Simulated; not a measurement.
# Mg8Si4O16 slab, Mg8Si4H4CO16 slab: relaxing the atoms, phonons and single point

The task, for Mg8Si4O16 slab, Mg8Si4H4CO16 slab: 6 runs in a chain (relaxing the atoms, phonons and single point).

Program: an electronic-structure code. Level of theory: DFT PBE+D3(BJ), scalar-relativistic, plane waves, PAW, and further levels as typed in the inputs. These are calculated values, not measurements.

### 1 The system as given

Symmetry: Pmn2_1, No. 31, orthorhombic system. Conventional cell: a = 5.980 Å, b = 26.648 Å, c = 4.756 Å, α = 90.00°, β = 90.00°, γ = 90.00°. Around Mg (site symmetry 1) lie 6 O at 2.07 to 2.13 Å and 2 Si at 2.70 Å. Around Mg (site symmetry m) lie 6 O at 2.05 to 2.21 Å. Mg (site symmetry m) is surrounded by 3 O at 2.05 to 2.07 Å. Around Si (site symmetry m) lie 4 O at 1.61 to 1.66 Å. O (site symmetry m) is surrounded by 1 Si at 1.61 Å and 3 Mg at 2.09 to 2.18 Å. Around O (site symmetry m) lie 1 Si at 1.61 Å and 2 Mg at 2.09 Å. O (site symmetry m) is surrounded by 1 Si at 1.66 Å and 3 Mg at 2.05 to 2.07 Å. Only part of the 11 independent sites is listed.

Structure file:

```cif
data_structure
_symmetry_space_group_name_H-M 'Pmn2_1'
_symmetry_Int_Tables_number 31
_cell_length_a 5.9800
_cell_length_b 26.6477
_cell_length_c 4.7560
_cell_angle_alpha 90.000
_cell_angle_beta 90.000
_cell_angle_gamma 90.000
_cell_volume 757.88
loop_
_atom_site_label
_atom_site_type_symbol
_atom_site_symmetry_multiplicity
_atom_site_Wyckoff_symbol
_atom_site_fract_x
_atom_site_fract_y
_atom_site_fract_z
_atom_site_occupancy
Mg1 Mg 4 b 0.75000 0.40424 0.00000 1
Mg2 Mg 2 a 0.00000 0.51050 0.99150 1
Mg3 Mg 2 a 0.50000 0.68102 0.00850 1
Si1 Si 2 a 0.00000 0.44025 0.42650 1
Si2 Si 2 a 0.50000 0.36824 0.57350 1
O1 O 2 a 0.00000 0.43933 0.76590 1
O2 O 2 a 0.50000 0.36916 0.23410 1
O3 O 2 a 0.00000 0.57550 0.22160 1
O4 O 2 a 0.50000 0.61602 0.77840 1
O5 O 4 b 0.78310 0.46671 0.27750 1
O6 O 4 b 0.28310 0.34177 0.72250 1
```

### 2 Relaxing the atoms: Mg8Si4O16 slab, no spin

Input file input.yaml:

```yaml
crystal:
  lattice:
    - [4.756, 0.0, 0.0]
    - [0.0, 5.98, 0.0]
    - [0.0, 0.0, 26.6476564]
  atoms:
    - { symbol: Mg, position: [0.0, 0.0, 0.4042411099] }
    - { symbol: Mg, position: [0.5, 0.0, 0.5957588901] }
    - { symbol: Mg, position: [0.0, 0.5, 0.4042411099] }
    - { symbol: Mg, position: [0.5, 0.5, 0.5957588901] }
    - { symbol: Mg, position: [0.9915, 0.25, 0.5104951744] }
    - { symbol: Mg, position: [0.4915, 0.75, 0.4895048256] }
    - { symbol: Mg, position: [0.0085, 0.75, 0.6810226058] }
    - { symbol: Mg, position: [0.5085, 0.25, 0.3189773942] }
    - { symbol: Si, position: [0.4265, 0.25, 0.4402464526] }
    - { symbol: Si, position: [0.9265, 0.75, 0.5597535474] }
    - { symbol: Si, position: [0.5735, 0.75, 0.3682357673] }
    - { symbol: Si, position: [0.0735, 0.25, 0.6317642327] }
    - { symbol: O, position: [0.7659, 0.25, 0.4393271672] }
    - { symbol: O, position: [0.2659, 0.75, 0.5606728328] }
    - { symbol: O, position: [0.2341, 0.75, 0.3691550526] }
    - { symbol: O, position: [0.7341, 0.25, 0.6308449474] }
    - { symbol: O, position: [0.2216, 0.25, 0.5754963089] }
    - { symbol: O, position: [0.7216, 0.75, 0.4245036911] }
    - { symbol: O, position: [0.7784, 0.75, 0.6160214712] }
    - { symbol: O, position: [0.2784, 0.25, 0.3839785288] }
    - { symbol: O, position: [0.2775, 0.0331, 0.4667142098] }
    - { symbol: O, position: [0.7775, 0.9669, 0.5332857902] }
    - { symbol: O, position: [0.7225, 0.5331, 0.34176801] }
    - { symbol: O, position: [0.2225, 0.4669, 0.65823199] }
    - { symbol: O, position: [0.7225, 0.9669, 0.34176801] }
    - { symbol: O, position: [0.2225, 0.0331, 0.65823199] }
    - { symbol: O, position: [0.2775, 0.4669, 0.4667142098] }
    - { symbol: O, position: [0.7775, 0.5331, 0.5332857902] }
scf:
  occupations: { method: gaussian, width: 0.02 }
output:
  forces: true
  write_density: true
  write_potential: true
  elf: true
  volumetric_format: npy
hamiltonian:
  xc: pbe
  dispersion: d3bj
kpoints:
  mp_grid: { grid: [4, 3, 1] }
efield:
  axis: 3
  dipole_correction: true
relax:
  f_tol: 0.015
  max_steps: 80
  constraints: [{ sites: [0, 2, 7, 8, 10, 12, 14, 17, 19, 20, 22, 24, 26] }]
```

Started as:

```console
> dft run input.yaml --threads 8 --pin off --max-ram 12288MiB --backend cpu --events-out ev --progress --plain --runs-dir out
```

The log of the run:

```text
Warning: RAYON_NUM_THREADS=8 ignored (pool sized by the plan → 8); use --threads N
Engine: dft, aarch64-unknown-linux-gnu
Pseudopotentials: kind: paw
Pseudopotential: Mg, paw, valence charge 10, recommended cutoff 420 eV (normal), Mg.paw
Pseudopotential: Si, paw, valence charge 4, recommended cutoff 420 eV (normal), Si.paw
Pseudopotential: O, paw, valence charge 6, recommended cutoff 420 eV (normal), O.paw
Functional definition: PBE
  parameter kappa = 0.804
  parameter beta = 0.06672455060314922
  exchange = pbe_x(kappa = kappa, mu = beta*pi^2/3)
  correlation = pbe_c(beta = beta)
Crystal: 28 atoms, lattice volume = 757.883 Å³
Basis set: ecut = 420 eV, 14745 PW (Γ), exchange–correlation on 64×80×360 points (8 copies of the dense FFT grid, shifted against one another)
Bands: 124, of which v1, the nominal top of the filled ones, is band 96 counted from 1 (95 counted from 0)
Symmetry: 2 space group operations
k-points: 6 of 12 (time reversal used)
Non-local potential: Mg, projectors of the file, l = 0: 3, l = 1: 2, l = 2: 1
Non-local potential: Si, projectors of the file, l = 0: 2, l = 1: 2, l = 2: 2
Non-local potential: O, projectors of the file, l = 0: 2, l = 1: 2, l = 2: 1
PAW form: soft (Blöchl's): semilocal exchange-correlation on the pseudo side does not see the compensation charge
PAW one-centre angular grid: Mg, 110 points (default); XC on 64 Gauss nodes
PAW one-centre angular grid: Si, 110 points (default); XC on 64 Gauss nodes
PAW one-centre angular grid: O, 110 points (default); XC on 64 Gauss nodes
Initial density: superposition of atomic densities (neutral atoms: chi_scale 0, normalization atom), corrected by the library's trained network
Initial wavefunctions: pseudopotential atomic-orbital guess
Functional: x = pbe(κ = 0.804, μ = 0.2195149727645171), c = pbe(β = 0.06672455060314922)
SCF iter   1: F=—  HF=-27051.133583 eV  |F-HF|=—  |Δ(HF+E_count)|=         —  Δρ=1.46e-3  dr2=7.92e-2  ethr=1.77e-3  p=-0.000 e·Å  D=-1.12e-14 V/Å  ΔV_dip=0.00 eV  dr2_dipole=1.31e-8  V_vac-E_F(+/−)=3.10/3.10 eV  ⟨swp⟩=7.5  Hψ=3306  notcnv=0  defer=50
efield: sawtooth ramp at fractional position 0.9500 (placed from the atoms, in the widest stretch of the axis that holds none; the zero of the levels goes with the place), width 0.1000; the density the first Hamiltonian is built on has a dipole p = -0.000 e·Å; the dipole correction subtracts the counter field D = -1.12e-14 V/Å, which shifts the + side's vacuum level by +0.00 eV against the − side's; the planar-averaged density in the ramp window peaks in size at 1.1e-5 e/Å³
preconditioner: auto → Resta (q_TF=auto, 2.170 Å⁻¹)  ε∞=2.3  [insulator: Δε(μ)=1.974 eV  Ē_g=13.307 eV  σ=0.020 eV  W_gap=1.00  n_scr=136 (ndim 8)  ℏωp=15.3 eV  f_vac=0.585  D(μ)=0.00/eV (n_scr^D=0)  ε∞_Penn≈2.3  vacuum switching on, ρ_ref=1.3e-2 e/Å³]
SCF iter   2: F=—  HF=-27051.118261 eV  |F-HF|=—  |Δ(HF+E_count)|=   1.53e-2  Δρ=1.00e-3  dr2=9.43e-3  ethr=4.13e-5  p=0.000 e·Å  D=1.81e-5 V/Å  ΔV_dip=-0.00 eV  dr2_dipole=4.90e-9  V_vac-E_F(+/−)=2.91/2.91 eV  ⟨swp⟩=3.0  Hψ=1177  notcnv=0  defer=144
SCF iter   3: F=—  HF=-27051.119522 eV  |F-HF|=—  |Δ(HF+E_count)|=   1.26e-3  Δρ=4.85e-4  dr2=1.81e-3  ethr=4.91e-6  p=0.000 e·Å  D=3.18e-6 V/Å  ΔV_dip=-0.00 eV  dr2_dipole=1.87e-10  V_vac-E_F(+/−)=2.81/2.81 eV  ⟨swp⟩=3.0  Hψ=1008  notcnv=0  defer=144
SCF iter   4: F=—  HF=-27051.119505 eV  |F-HF|=—  |Δ(HF+E_count)|=   1.71e-5  Δρ=1.97e-4  dr2=2.46e-4  ethr=9.44e-7  p=-0.000 e·Å  D=-2.16e-6 V/Å  ΔV_dip=0.00 eV  dr2_dipole=1.27e-10  V_vac-E_F(+/−)=2.77/2.77 eV  ⟨swp⟩=2.0  Hψ=1068  notcnv=0  defer=144
SCF iter   5: F=—  HF=-27051.119592 eV  |F-HF|=—  |Δ(HF+E_count)|=   8.70e-5  Δρ=1.05e-4  dr2=6.47e-5  ethr=1.28e-7  p=0.000 e·Å  D=2.79e-6 V/Å  ΔV_dip=-0.00 eV  dr2_dipole=1.70e-10  V_vac-E_F(+/−)=2.75/2.75 eV  ⟨swp⟩=2.0  Hψ=1044  notcnv=0  defer=144
SCF iter   6: F=-27051.119581 eV  HF=-27051.119579 eV  |F-HF|=2.36e-6  |Δ(HF+E_count)|=   1.30e-5  Δρ=1.86e-5  dr2=2.10e-6  ethr=2.93e-9  p=0.000 e·Å  D=5.40e-7 V/Å  ΔV_dip=-0.00 eV  dr2_dipole=5.09e-12  V_vac-E_F(+/−)=2.75/2.75 eV  ⟨swp⟩=10.0  Hψ=5738  notcnv=0
SCF 1 converged in 6 iterations: F = -27051.119581 eV  dr2 = 2.10e-6
relax step   1: F+E_penalty+E_count = -27051.11958113 eV  Δ(F+E_penalty+E_count) = +0.000e0 eV  max|allowed force component| = 3.264e0 eV/Å  Δτ_max = 0.0000 Å  (6 SCF iters, dr2 threshold 5.63e-6 eV, accepted)
[... from here on, the SCF cycles and remarks between the steps are left out ...]
relax step   2: F+E_penalty+E_count = -27051.77935392 eV  Δ(F+E_penalty+E_count) = -6.598e-1 eV  max|allowed force component| = 1.620e0 eV/Å  Δτ_max = 0.1986 Å  (6 SCF iters, dr2 threshold 1.00e-4 eV, accepted)
relax step   3: F+E_penalty+E_count = -27051.93435703 eV  Δ(F+E_penalty+E_count) = -1.550e-1 eV  max|allowed force component| = 1.054e0 eV/Å  Δτ_max = 0.2000 Å  (6 SCF iters, dr2 threshold 1.00e-4 eV, accepted)
relax step   4: F+E_penalty+E_count = -27052.06801124 eV  Δ(F+E_penalty+E_count) = -1.337e-1 eV  max|allowed force component| = 2.788e-1 eV/Å  Δτ_max = 0.1915 Å  (6 SCF iters, dr2 threshold 1.00e-4 eV, accepted)
relax step   5: F+E_penalty+E_count = -27052.07930966 eV  Δ(F+E_penalty+E_count) = -1.130e-2 eV  max|allowed force component| = 1.107e-1 eV/Å  Δτ_max = 0.0297 Å  (5 SCF iters, dr2 threshold 5.43e-6 eV, accepted)
relax step   6: F+E_penalty+E_count = -27052.08033836 eV  Δ(F+E_penalty+E_count) = -1.029e-3 eV  max|allowed force component| = 6.611e-2 eV/Å  Δτ_max = 0.0116 Å  (5 SCF iters, dr2 threshold 8.56e-7 eV, accepted)
relax step   7: F+E_penalty+E_count = -27052.08039492 eV  Δ(F+E_penalty+E_count) = -5.656e-5 eV  max|allowed force component| = 1.863e-2 eV/Å  Δτ_max = 0.0046 Å  (4 SCF iters, dr2 threshold 6.89e-7 eV, accepted)
relax step   8: F+E_penalty+E_count = -27052.08042743 eV  Δ(F+E_penalty+E_count) = -3.252e-5 eV  max|allowed force component| = 7.187e-3 eV/Å  Δτ_max = 0.0042 Å  (5 SCF iters, accepted)
NSCF: frozen V_eff on 6 k-points
the band table was solved once a step of the walk had ended and its energy, with any forces and stress, was formed, with the checks that follow a solve (4641 applications of the Hamiltonian). They found nothing against the state; the energy, forces and stress were not computed again (output.eigenvalues in the input reference)
WARN: The output density's exchange-correlation potential varies sharply where the density is thin. Do not read a vacuum level from v_tot or v_xc, or from such a field of the output density. On a cell that repeats whose density bears no net charge and no dipole along the vacuum's axis use v_es (v_loc + v_h of the components); under efield.dipole_correction with no amplitude use v_es + v_field, which holds any external_charges[].barrier, or the levels of the report's work_function block, which leave it out; under a non-zero efield.amplitude the vacuum is tilted and has no level; on a cell that repeats and bears such a dipole with no correction it is tilted too, and efield.dipole_correction with no amplitude gives each side of its ramp a level where efield: is served; in a cell that repeats whose density bears a net charge (total_charge, or a fill off its count) it is curved and has none; of a slab under crystal.periodic whose density bears no net charge use v_es, which has a level on each side, short of where the two are joined; of another it falls or rises all the way out and has none; of a slab beside external_charges read slab_vacuum_level instead, which it has where they leave it neutral. The grid or the basis barely resolves most such structure, and the values can differ between equally converged runs; as a rule a tighter scf.convergence.dr2_threshold does not remove it. Where the density itself ripples (under the LDA too) a higher basis.ecutwfc lessens it. The files hold the spikes' plane waves up to the density's cutoff. Files: v_tot_of_output_density and the like, and their columns of v_z.tsv (output.write_potential); v_xc_of_output_density and the like, and their columns of v_comp_z.tsv (output.write_potential_components). Measured: with its Gaussian average of σ = 0.25 Å subtracted twice, the exchange-correlation potential is over 0.1 eV at 145 of the grid points where the equally averaged density (valence and model cores) is under 1e-3 e/Å³, and 0.334 eV at the most among them, at an averaged density of 7.3e-7 e/Å³. The input density's (outcome.potential() and, of a run that writes arrays, v_tot and v_xc) is over 0.1 eV, so measured, at 122 points of its own thin density, 0.225 eV at the most. See output.write_potential in the manual, Limitations
SCF converged after 5 iterations
Free energy (F): -27052.080427 eV
Harris-Foulkes:  -27052.080427 eV  (|F-HF|=3.71e-9)
Internal energy: -27052.080427 eV  (E = F + TS)
E sigma→0 (E₀):  -27052.080427 eV
Fermi energy:    0.461664 eV
Dipole field:    D = -0.065870 V/Å  (p = -0.275887 e·Å, saw-weighted, corrected)
Work function:   Φ+ = 4.4971 eV   Φ− = 2.7418 eV
Levels:          The Fermi level and band energies are counted from a zero that moves with the ramp; work functions are not
--- Per-component energies (eV) ---
  E_band       = -3949.008900
  E_kinetic    = 3651.045073
  E_local      = -220518.633618  (includes V_loc(G=0)·N_el)
  E_nonlocal   = 1625.664688
  E_hartree    = 107064.671670
  E_xc         = -1658.653890
  E_vxc        = -2026.260959  (∫ρ·V_xc dr)
  E_paw        = -6925.942494  (= ΣΔE_a)
  E_vpaw       = -809.931940  (= ΣTr[D̂ρ^β])
  E_aug_tail   = 0.040174  (compensation charges beyond the density's cutoff)
  E_efield     = 0.009086  (sawtooth field / dipole correction)
  E_vefield    = -0.283938  (∫n·V_field dr)
  E_ewald      = 89714.726272
  E_disp       = -5.007390  (pairwise vdW)
  E_smearing   = -0.000000  (= −TS)
  E_closure    = -0.000000  (closes the sum)
  Σ components = -27052.080427   (vs F -27052.080427, Δ=0.00e0)
--- Forces (eV/Å), atoms counted from 1 ---
  atom   1  Mg     0.01145983    -0.51422768    -0.21448484
  atom   2  Mg     0.00003933     0.00089659     0.00382929
  atom   3  Mg     0.01145983     0.51422768    -0.21448484
  atom   4  Mg     0.00003933    -0.00089659     0.00382929
  atom   5  Mg     0.00033449     0.00000000     0.00194412
  atom   6  Mg    -0.00033907    -0.00000000     0.00279897
  atom   7  Mg    -0.00289772    -0.00000000     0.00379960
  atom   8  Mg     1.14116658    -0.00000000     3.27214867
  atom   9  Si     0.44896842    -0.00000000     0.38754458
  atom  10  Si    -0.00128438    -0.00000000     0.00718665
  atom  11  Si    -0.45149337     0.00000000    -0.64969371
  atom  12  Si     0.00319901    -0.00000000     0.00484153
  atom  13  O      0.36170935     0.00000000    -0.05931249
  atom  14  O      0.00053242    -0.00000000    -0.00186793
  atom  15  O      0.23991261    -0.00000000     0.41796418
  atom  16  O      0.00220261     0.00000000    -0.00221652
  atom  17  O      0.00144680     0.00000000    -0.00484722
  atom  18  O      0.39168919    -0.00000000     0.32051020
  atom  19  O     -0.00209393     0.00000000     0.00051583
  atom  20  O     -0.36344276     0.00000000    -1.39240554
  atom  21  O     -0.21154592    -0.20782829     0.16100109
  atom  22  O      0.00191950    -0.00136253    -0.00358923
  atom  23  O     -0.68377182    -2.08323922    -1.09723281
  atom  24  O     -0.00295575     0.00124232    -0.00398161
  atom  25  O     -0.68377182     2.08323922    -1.09723281
  atom  26  O     -0.00295575    -0.00124232    -0.00398161
  atom  27  O     -0.21154592     0.20782829     0.16100109
  atom  28  O      0.00191950     0.00136253    -0.00358923
  max |Σ_I F_I| component: 9.94e-5 eV/Å
--- Band table (eV; the first three rows and the last of 6) ---
  k-point 0: bands = ["-75.6196", "-73.7493", "-72.9077", "-72.8898", "-72.8535", "-72.8507", "-72.8296", "-72.8264", "-42.4272", "-42.3715", "-42.2895", "-40.6174", "-40.4935", "-40.4196", "-39.6949", "-39.6808", "-39.6657", "-39.6545", "-39.6481", "-39.6421", "-39.6264", "-39.6250", "-39.6216", "-39.6184", "-39.6143", "-39.6085", "-39.6039", "-39.5920", "-39.5799", "-39.5797", "-39.5693", "-39.5589", "-19.2610", "-19.0915", "-18.4094", "-18.3932", "-17.6965", "-17.6141", "-17.4180", "-17.3406", "-17.2976", "-17.0622", "-16.9857", "-16.9719", "-16.9591", "-16.8582", "-16.7831", "-16.6748", "-6.6729", "-6.6047", "-6.0489", "-5.9175", "-5.8038", "-5.7565", "-4.9974", "-4.9597", "-4.9029", "-4.8321", "-4.7726", "-4.4593", "-4.1468", "-4.0994", "-3.8749", "-3.5889", "-3.4837", "-3.3831", "-3.2114", "-3.1114", "-2.9165", "-2.8681", "-2.8555", "-2.6852", "-2.4717", "-2.3295", "-2.3218", "-2.2853", "-2.2793", "-2.2284", "-2.0289", "-1.9106", "-1.8901", "-1.7039", "-1.6878", "-1.5798", "-1.5107", "-1.4425", "-1.4295", "-1.3718", "-1.3153", "-1.2401", "-1.1857", "-1.1465", "-1.0761", "-1.0532", "-0.8174", "-0.5812", "1.4086", "3.3551", "3.5020", "4.6074", "4.8810", "5.4991", "5.8259", "6.0041", "6.3009", "6.7443", "7.1617", "7.2764", "7.6182", "7.7526", "7.8418", "7.9405", "8.0318", "8.0809", "8.1818", "8.2753", "8.3875", "8.5047", "8.6979", "8.7582", "8.8261", "8.8449", "8.9493", "9.4022"]
[... 3 lines left out ...]
--- Relaxed structure (8 steps of the walk, 8 accepted, 0 SCFs on fresh bases) ---
  F+E_penalty+E_count = -27052.08042743 eV   max|allowed force component| = 7.187e-3 eV/Å
  atoms:
    - { symbol: Mg, position: [0.0, 0.0, 0.4042411099] }
    - { symbol: Mg, position: [0.5092164447470141, 0.008619012979271054, 0.5960255180376558] }
    - { symbol: Mg, position: [0.0, 0.49999999999999994, 0.4042411099] }
    - { symbol: Mg, position: [0.5092164447470141, 0.4913809870207289, 0.5960255180376558] }
    - { symbol: Mg, position: [0.9971337143627779, 0.24999999999999997, 0.5112925818544309] }
    - { symbol: Mg, position: [0.4898508952645295, 0.7499999999999999, 0.48862205873925113] }
    - { symbol: Mg, position: [0.04633429975452336, 0.7499999999999999, 0.6653676102360067] }
    - { symbol: Mg, position: [0.5085, 0.24999999999999997, 0.3189773942] }
    - { symbol: Si, position: [0.42649999999999993, 0.24999999999999997, 0.4402464526] }
    - { symbol: Si, position: [0.9248422427619332, 0.7499999999999999, 0.5572509950076471] }
    - { symbol: Si, position: [0.5735, 0.7499999999999999, 0.3682357673] }
    - { symbol: Si, position: [0.08528387386794604, 0.24999999999999997, 0.6341141981732695] }
    - { symbol: O, position: [0.7659, 0.24999999999999997, 0.4393271672] }
    - { symbol: O, position: [0.26518092994738574, 0.7499999999999999, 0.5614694500575228] }
    - { symbol: O, position: [0.2341, 0.7499999999999999, 0.36915505260000003] }
    - { symbol: O, position: [0.7487973144108284, 0.24999999999999997, 0.6280802216585487] }
    - { symbol: O, position: [0.23389692313130142, 0.24999999999999997, 0.5764476318684414] }
    - { symbol: O, position: [0.7216, 0.7499999999999999, 0.4245036911] }
    - { symbol: O, position: [0.7673482567860755, 0.7499999999999999, 0.6143001812556332] }
    - { symbol: O, position: [0.2784, 0.24999999999999997, 0.3839785288] }
    - { symbol: O, position: [0.2775, 0.0331, 0.4667142098] }
    - { symbol: O, position: [0.7761689577057683, 0.9686656646803776, 0.5314332535276988] }
    - { symbol: O, position: [0.7225, 0.5331, 0.34176801] }
    - { symbol: O, position: [0.2247759054011441, 0.4737137109598876, 0.6598341660978858] }
    - { symbol: O, position: [0.7225, 0.9669, 0.34176801] }
    - { symbol: O, position: [0.2247759054011441, 0.02628628904011227, 0.6598341660978858] }
    - { symbol: O, position: [0.2775, 0.4668999999999999, 0.4667142098] }
    - { symbol: O, position: [0.7761689577057683, 0.5313343353196222, 0.5314332535276988] }
```

Wall time 48 s (8 threads of Arm Neoverse V2, shared host); peak memory 2.9 GiB.

Relaxation path:

| step | E - E(step 1) (eV/cell) | largest force component (eV/Å) |
| --- | --- | --- |
| 1 | 0.0000 | 3.2644 |
| 2 | -0.6598 | 1.6198 |
| 3 | -0.8148 | 1.0543 |
| 4 | -0.9484 | 0.2788 |
| 5 | -0.9597 | 0.1107 |
| 6 | -0.9608 | 0.0661 |
| 7 | -0.9608 | 0.0186 |
| 8 | -0.9608 | 0.0072 |

Step 1 is the start.

The cell repeats along c, and a dipole correction in the vacuum removes the field between the copies.

Atoms 1, 3, 8, 9, 11, 13, 15, 18, 20, 21, 23, 25, 27, counted from 1, stay fixed.

Density in a lattice plane of the grid's cell (edges 4.76 and 26.65 Å, at 0.250 of the third edge), which holds Mg and Si and O.

Values in e/Å³, 12 rows by 6 columns:
```
 0.00  0.00  0.00  0.00  0.00  0.00
 0.00  0.00  0.00  0.00  0.00  0.00
 0.00  0.00  0.00  0.00  0.00  0.00
 0.17  0.28  0.11  0.03  0.18  0.24
 0.23  4.67  2.90  0.15  0.13  0.13
14.90  0.17  0.08  0.04  0.04  0.17
 0.15  0.37  0.91  0.32  0.97  1.33
 0.02  0.05  0.17 10.05  0.17  0.04
 0.00  0.00  0.00  0.00  0.00  0.00
 0.00  0.00  0.00  0.00  0.00  0.00
 0.00  0.00  0.00  0.00  0.00  0.00
 0.00  0.00  0.00  0.00  0.00  0.00
```
Columns run along the first of these edges and rows up along the second, over one cell in 6 and 12 even steps from the bottom left corner. Atoms in the plane (fractional): Mg at (1.00, 0.51), Mg at (0.51, 0.32), Si at (0.43, 0.44), Si at (0.09, 0.63), O at (0.77, 0.44), O at (0.75, 0.63), O at (0.23, 0.58), O at (0.28, 0.38).

ELF in the same plane.

Values, 12 rows by 6 columns:
```
0.00 0.00 0.00 0.00 0.00 0.00
0.00 0.00 0.00 0.00 0.00 0.00
0.00 0.00 0.00 0.00 0.00 0.00
0.18 0.24 0.08 0.02 0.62 0.57
0.29 0.67 0.81 0.19 0.31 0.22
0.35 0.03 0.08 0.03 0.03 0.05
0.11 0.45 0.74 0.18 0.75 0.83
0.01 0.28 0.05 0.39 0.05 0.03
0.00 0.00 0.04 0.06 0.04 0.01
0.00 0.00 0.00 0.00 0.00 0.00
0.00 0.00 0.00 0.00 0.00 0.00
0.00 0.00 0.00 0.00 0.00 0.00
```
Columns run along the first of these edges and rows up along the second, over one cell in 6 and 12 even steps from the bottom left corner. Atoms in the plane (fractional): Mg at (1.00, 0.51), Mg at (0.51, 0.32), Si at (0.43, 0.44), Si at (0.09, 0.63), O at (0.77, 0.44), O at (0.75, 0.63), O at (0.23, 0.58), O at (0.28, 0.38).

Both are smooth fields of the valence electrons: close to the nuclei they are not physical.

Outside the cores ELF peaks at 0.86 in the shell around O, 0.6 Å from O; 0.86 on the O–Mg line, 0.7 Å from O; 0.84 on the O–Si line, 0.8 Å from O.

(Part 1 of 3 ends here.)
